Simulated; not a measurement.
# CH3FSSn: the cost of one run

Computed with the Python package of the program. Level of theory: PBE/def2-SVP.

## (1) The structure

Bond lengths: C1–S2 1.764 Å, S2–Sn3 2.413 Å, Sn3–F4 2.008 Å, C1–H5 1.091 Å, C1–H6 1.174 Å, C1–H7 1.103 Å. Angles: C1–S2–Sn3 93.4°, S2–C1–H5 113.7°, S2–C1–H6 111.0°, S2–C1–H7 111.8°, H5–C1–H6 105.6°, H5–C1–H7 108.7°, H6–C1–H7 105.6°, S2–Sn3–F4 110.2°.

No structure file is read: the coordinates are typed or built in the script.

## (2) The code

torsion.py reads:

```python
# -*- coding: utf-8 -*-
import dft as az
from ase import Atoms

BASIS = "def2-SVP"
XC = "pbe"
FORCE_TOL = 0.02

atoms = Atoms(["C", "S", "Sn", "F", "H", "H", "H"], positions=[
    (-0.814, -0.18, 0.4611),
    (0.0846, -1.506, -0.2772),
    (1.453, -0.0275, -1.6057),
    (2.495, 1.2101, -0.416),
    (-0.1852, 0.5265, 1.0048),
    (-1.371, 0.4561, -0.3534),
    (-1.6012, -0.5472, 1.1407),
])

first = az.Crystal.molecule_from_ase(atoms).calculation()
first = first.basis(gaussian=BASIS).functional(XC)
first = first.scf(lower_state_search="light")
first = first.relax(force_tolerance=FORCE_TOL, max_steps=80)
atoms.positions = first.run(threads=1).report["positions_ang"]

start = atoms.get_dihedral(4, 0, 1, 2)
energies = {}
for turn in range(0, 360, 30):
    turned = atoms.copy()
    turned.set_dihedral(4, 0, 1, 2, start + turn, indices=[1, 2, 3])
    calc = az.Crystal.molecule_from_ase(turned).calculation()
    calc = calc.basis(gaussian=BASIS)
    calc = calc.functional(XC)
    calc = calc.scf(lower_state_search="light")
    energies[round((start + turn) % 360)] = calc.run(threads=1).report["free_energy_ev"]
floor = min(energies.values())
print("dihedral H4-C0-S1-Sn2 (deg)   E - E(min) (kcal/mol)")
for angle, e in sorted(energies.items()):
    print(f"{angle:8d} {23.060548 * (e - floor):14.3f}  " + "#" * int(30 * (e - floor) / max(max(energies.values()) - floor, 1e-9)))
```

## (3) Launch

The run is started by

```bash
> python torsion.py
```

What time and memory should one allow on 1 thread of Arm Neoverse V2, shared host?

About 51 s, with a peak of 0.22 GiB.
